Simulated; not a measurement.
# CH6F2Si2: the cost of one run

Program: an electronic-structure code, Gaussian basis. Level of theory: PBE0-D4/def2-TZVP structures, single points in def2-TZVPP, no counterpoise correction. These are calculated values, not measurements.

Levels: SPW92, PBE-D4, BLYP-D4, r2SCAN-D4, B97M-V, PBE0-D4, B3LYP-D4, r2SCAN0-D4, BHLYP-D4, CAM-B3LYP-D4, wB97X-V, wB97M-V, B2PLYP, PBE-QIDH, RPA on PBE, Hartree-Fock, MP2, CCSD, CCSD(T).

Cores are frozen in the correlated methods. B3LYP uses VWN-RPA correlation. B2PLYP carries no dispersion term here.

113 further runs of the same task are left out: 113 set aside as unsound or not needed. Runs told in other sessions of the task aren't counted.

### 1 Starting geometry

The complex: 17 atoms, charge 0, spin multiplicity 1.

Atoms are counted from 1 here; the program's logs count them from 0.

Bond lengths: Si1–Si2 2.343 Å, Si1–F3 1.618 Å, Si1–F4 1.603 Å, Si1–C5 1.843 Å, Si2–H10 1.487 Å, Si2–H11 1.486 Å, Si2–H12 1.491 Å, C5–H13 1.090 Å, C5–H14 1.093 Å, C5–H15 1.093 Å, H6–O7 0.976 Å, O7–H16 0.959 Å, H8–O9 0.960 Å, O9–H17 0.966 Å. Angles: Si2–Si1–F3 109.2°, Si2–Si1–F4 107.6°, Si2–Si1–C5 119.2°, F3–Si1–F4 103.0°, F3–Si1–C5 108.8°, F4–Si1–C5 107.8°, Si1–Si2–H10 110.9°, Si1–Si2–H11 111.2°, Si1–Si2–H12 109.4°, H10–Si2–H11 110.0°, H10–Si2–H12 107.6°, H11–Si2–H12 107.6°, Si1–C5–H13 109.8°, Si1–C5–H14 110.0°, Si1–C5–H15 110.4°, H13–C5–H14 109.4°, H13–C5–H15 108.9°, H14–C5–H15 108.2° and more.

Coordinates:

```xyz
17
CH10F2O2Si2
Si   -0.2050    1.2527   -0.4722
Si    1.7863    0.1021   -0.9221
F    -1.4620    0.3124   -0.8626
F    -0.3169    2.4585   -1.5232
C    -0.4819    1.9466    1.2128
H    -0.4279   -1.8563    0.7008
O     0.1452   -1.2233    1.1729
H    -1.3701   -2.9903   -1.2409
O    -1.6642   -2.5030   -0.4680
H     1.5060   -1.2526   -1.4662
H     2.6329   -0.0029    0.2942
H     2.5666    0.8481   -1.9510
H    -0.5065    1.1390    1.9450
H    -1.4281    2.4933    1.2420
H     0.3213    2.6395    1.4756
H     0.7928   -1.7436    1.6516
H    -1.8888   -1.6203   -0.7886
```

Its parts: CH₆F₂Si₂ holds atoms 1, 2, 3, 4, 5, 10, 11, 12, 13, 14, 15; H₂O holds atoms 6, 7, 16; H₂O holds atoms 8, 9, 17. Each part counts its atoms afresh in its own runs.

### 2 Relaxing CH₆F₂Si₂ alone

The input, relax-a/in.yaml:

```yaml
crystal:
  periodic: [false, false, false]
  atoms:
    - {symbol: Si, position_ang: [-0.205033, 1.252726, -0.472225]}
    - {symbol: Si, position_ang: [1.786340, 0.102052, -0.922056]}
    - {symbol: F, position_ang: [-1.461971, 0.312390, -0.862622]}
    - {symbol: F, position_ang: [-0.316855, 2.458492, -1.523197]}
    - {symbol: C, position_ang: [-0.481866, 1.946566, 1.212809]}
    - {symbol: H, position_ang: [1.506039, -1.252641, -1.466194]}
    - {symbol: H, position_ang: [2.632912, -0.002878, 0.294159]}
    - {symbol: H, position_ang: [2.566643, 0.848078, -1.951027]}
    - {symbol: H, position_ang: [-0.506478, 1.138990, 1.945048]}
    - {symbol: H, position_ang: [-1.428085, 2.493282, 1.242005]}
    - {symbol: H, position_ang: [0.321330, 2.639503, 1.475647]}
basis:
  gaussian: {orbitals: def2-TZVP}
hamiltonian: {xc: pbe0, dispersion: d4}
relax: {f_tol: 0.005, max_steps: 200}
```

Run with:

```sh
$ dft run in.yaml --threads 4 --pin off --events-out ev --progress --plain --max-ram 46080MiB --backend cuda --devices 0, --max-vram 37GiB
```

**Question.** How long does this run take on 1 × a share of an NVIDIA H100 with 4 threads of AMD EPYC 7R13, shared host?

About 15 s.
